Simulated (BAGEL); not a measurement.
**singlet C2H3Ge+, step by step**

Aim: a single-point energy (singlet C2H3Ge+, HF/def2-SV(P)), then the energy (doublet C2H3Ge, NEVPT2(3,3)/def2-SV(P)), then the energy (doublet C2H3Ge, CASPT2(3,3)/def2-SV(P)) of C2H3Ge. 

Program for the calculation: BAGEL 1.2.2.

3 further runs of the same task are left out: 3 set aside as unsound or not needed.

## 1. Starting point

C2H3Ge+ has 6 atoms, charge +1, and is taken as a singlet. As SMILES of the parent species, `[C]#[C][GeH3]`. The Ge3–H6 distance was set to 2.451 Å, away from the relaxed value. That shape belongs to the parent species and isn't relaxed for this state. At this shape a bond of the SMILES string is far longer than usual.

Bond lengths: C1–C2 1.211 Å, C2–Ge3 1.905 Å, Ge3–H4 1.532 Å, Ge3–H5 1.532 Å. Angles: C1–C2–Ge3 180.0°, C2–Ge3–H4 108.1°, C2–Ge3–H5 108.1°, H4–Ge3–H5 110.8°. A long bond or contact: Ge3–H6 2.451 Å.

## 2. A single-point energy at HF/def2-SV(P) (density fitting with svp-jkfit) (run 1)

Input file input.json:

```json
{ "bagel" : [

{
  "title" : "molecule",
  "basis" : "def2-sv_p_.json",
  "df_basis" : "svp-jkfit",
  "angstrom" : true,
  "geometry" : [
    { "atom" : "C", "xyz" : [    1.296279,   -2.602878,    0.479743 ] },
    { "atom" : "C", "xyz" : [    0.788079,   -1.648578,   -0.065857 ] },
    { "atom" : "Ge", "xyz" : [   -0.010921,   -0.148078,   -0.925157 ] },
    { "atom" : "H", "xyz" : [   -1.248821,   -0.637278,   -1.683357 ] },
    { "atom" : "H", "xyz" : [    1.016979,    0.450522,   -1.890357 ] },
    { "atom" : "H", "xyz" : [   -0.633000,    1.476400,    0.801400 ] }
  ]
},
{
  "title" : "hf",
  "charge" : 1
},
{
  "title" : "print",
  "file" : "orbitals.molden",
  "orbitals" : true
}

]}
```

The basis set def2-SV(P) is read from a file made from the Basis Set Exchange's data (not shown).

The run is started by

```bash
BAGEL_NUM_THREADS=1 BAGEL input.json > input.out
```

Standard output:

```text
* using 1 threads per process

  ===============================================================
  ===============================================================

  *** Geometry ***

  { "atom" : "C", "xyz" : [      2.449612,     -4.918727,      0.906583 ] },
  { "atom" : "C", "xyz" : [      1.489253,     -3.115361,     -0.124452 ] },
  { "atom" : "Ge", "xyz" : [     -0.020638,     -0.279827,     -1.748293 ] },
  { "atom" : "H", "xyz" : [     -2.359930,     -1.204281,     -3.181084 ] },
  { "atom" : "H", "xyz" : [      1.921812,      0.851363,     -3.572257 ] },
  { "atom" : "H", "xyz" : [     -1.196197,      2.789992,      1.514427 ] },

  Number of auxiliary basis functions:      470

  Since a DF basis is specified, we compute 2- and 3-index integrals:
    o Being stored without compression. Storage requirement is 0.016 GB

  Number of basis functions:       66
  Number of electrons      :       47

    * METHOD: MOLECULE                             0.20

  *** RHF ***

  === Nuclear Repulsion ===
   136.7375711412

      * DIIS with orbital gradients will be used.

  === RHF iteration (def2-sv_p_.json) ===
      0      -2151.38066576          0.02566261           0.05
      1      -2149.86630375          0.06062071           0.05
      2      -2151.72899893          0.01057798           0.05
[... 19 lines of this table left out ...]
     22      -2151.81597394          0.00000001           0.05
    * SCF iteration converged.

    * Permanent dipole moment:
           (    0.223788,    -0.558014,    -0.483204) a.u.

    * METHOD: HF                                   1.37

    * METHOD: PRINT                                0.01

  ===============================================================
```

It took 1.7 s on 1 thread of Arm Neoverse V1, shared host; peak memory 0.14 GiB.

## 3. Doublet neutral C2H3Ge: a single-point energy at NEVPT2(3,3)/def2-SV(P) (density fitting with svp-jkfit) (run 2)

Input file job.json:

```json
{ "bagel": [

{
  "title": "molecule",
  "basis": "def2-sv_p_.json",
  "df_basis": "svp-jkfit",
  "angstrom": true,
  "geometry": [
    { "atom": "C", "xyz": [       1.296279,      -2.602878,       0.479743 ] },
    { "atom": "C", "xyz": [       0.788079,      -1.648578,      -0.065857 ] },
    { "atom": "Ge", "xyz": [      -0.010921,      -0.148078,      -0.925157 ] },
    { "atom": "H", "xyz": [      -1.248821,      -0.637278,      -1.683357 ] },
    { "atom": "H", "xyz": [       1.016979,       0.450522,      -1.890357 ] },
    { "atom": "H", "xyz": [      -0.633000,       1.476400,       0.801400 ] }
  ]
},

{ "title": "hf", "charge": 1 },

{ "title": "casscf", "nstate": 1, "nact": 3, "nclosed": 22, "nspin": 1, "active": [23, 24, 25], "maxiter": 200, "natocc": true },

{
  "title": "nevpt2",
  "nstate": 1,
  "nact": 3,
  "nclosed": 22,
  "nspin": 1,
  "active": [23, 24, 25],
  "maxiter": 200,
  "natocc": true,
  "ncore": 11
},

{ "title": "print", "file": "orbitals.molden", "orbitals": true }

]}
```

The basis set def2-SV(P) is read from a file made from the Basis Set Exchange's data (not shown).

The run is started by

```bash
BAGEL_NUM_THREADS=1 BAGEL job.json > job.out
```

Standard output:

```text
* using 1 threads per process

  ===============================================================
  ===============================================================

  *** Geometry ***

[... 30 lines left out ...]
    * SCF iteration converged.
[... 1 line left out ...]
    * Permanent dipole moment:
[... 28 lines left out ...]
    * Second-order optimization converged. *
[... 11 lines left out ...]
     * ci vector, state   0, <S^2> = 0.7500
[... 6 lines left out ...]
    * METHOD: CASSCF                               2.81

    * freezing 11 orbitals

  === DF-NEVPT2 calculation ===

    * 3-index integral transformation done
    * assembly done

      NEVPT2 correlation energy:   -0.3914509739      0.09

          (+0)     -0.3048296067
          (+0)'    -0.0110178395
          (+1)     -0.0139370813
          (+1)'    -0.0002265548
          (+2)     -0.0003664103
          (-1)     -0.0585154398
          (-1)'    -0.0005953360
          (-2)     -0.0019627054

      NEVPT2 total energy:       -2152.6677595352

    * METHOD: NEVPT2                               0.19

    * METHOD: PRINT                                0.01

  ===============================================================
```

It took 4.8 s on 1 thread of Arm Neoverse V1, shared host; peak memory 0.14 GiB.

## 4. Doublet neutral C2H3Ge: a single-point energy at CASPT2(3,3)/def2-SV(P) (density fitting with svp-jkfit) (run 3)

Input file input.json:

```json
{ "bagel": [

{
  "title": "molecule",
  "basis": "def2-sv_p_.json",
  "df_basis": "svp-jkfit",
  "angstrom": true,
  "geometry": [
    { "atom": "C", "xyz": [    1.296279,   -2.602878,    0.479743 ] },
    { "atom": "C", "xyz": [    0.788079,   -1.648578,   -0.065857 ] },
    { "atom": "Ge", "xyz": [   -0.010921,   -0.148078,   -0.925157 ] },
    { "atom": "H", "xyz": [   -1.248821,   -0.637278,   -1.683357 ] },
    { "atom": "H", "xyz": [    1.016979,    0.450522,   -1.890357 ] },
    { "atom": "H", "xyz": [   -0.633000,    1.476400,    0.801400 ] }
  ]
},
{ "title": "hf", "charge": 1 },
{ "title": "casscf", "nstate": 1, "nact": 3, "nclosed": 22, "nspin": 1, "active": [23, 24, 25], "maxiter": 200, "natocc": true },
{ "title": "print", "file": "orbitals.molden", "orbitals": true },
{ "title": "smith", "method": "caspt2", "ms": true, "xms": true, "sssr": true, "shift": 0.2, "shift_imag": true, "ncore": 11 }

]}
```

The basis set def2-SV(P) is read from a file made from the Basis Set Exchange's data (not shown).

The run is started by

```bash
BAGEL_NUM_THREADS=1 BAGEL input.json > input.out
```

Standard output:

```text
* using 1 threads per process

  ===============================================================
  ===============================================================

  *** Geometry ***

[... 32 lines left out ...]
    * Permanent dipole moment:
[... 40 lines left out ...]
     * ci vector, state   0, <S^2> = 0.7500
[... 24 lines left out ...]
       #      aibj      arbs      arbi      airj      risj      airs      arst      rist         Etot      error   time
[... 8 lines left out ...]
      ------------------------------------------------------------------------------------------------------------------

    * CASPT2 energy : state  0    -2152.6766589865
        w/o shift correction      -2152.6739970992
        reference weight              0.8800240518

    * METHOD: SMITH                                0.41

  ===============================================================
```

Wall time 5.1 s (1 thread of Arm Neoverse V1, shared host); peak memory 0.14 GiB.

## 5. Outcome

| quantity | value |
| --- | --- |
| run 1, HF/def2-SV(P): total energy | -2151.81597 Eh |
| run 1, HF/def2-SV(P): HOMO energy | -16.38 eV |
| run 1, HF/def2-SV(P): LUMO energy | -10.05 eV |
| run 1, HF/def2-SV(P): HOMO–LUMO gap | 6.33 eV |
| doublet neutral C2H3Ge, run 2: total energy | -2152.66776 Eh |
| doublet neutral C2H3Ge, run 3: total energy | -2152.67666 Eh |
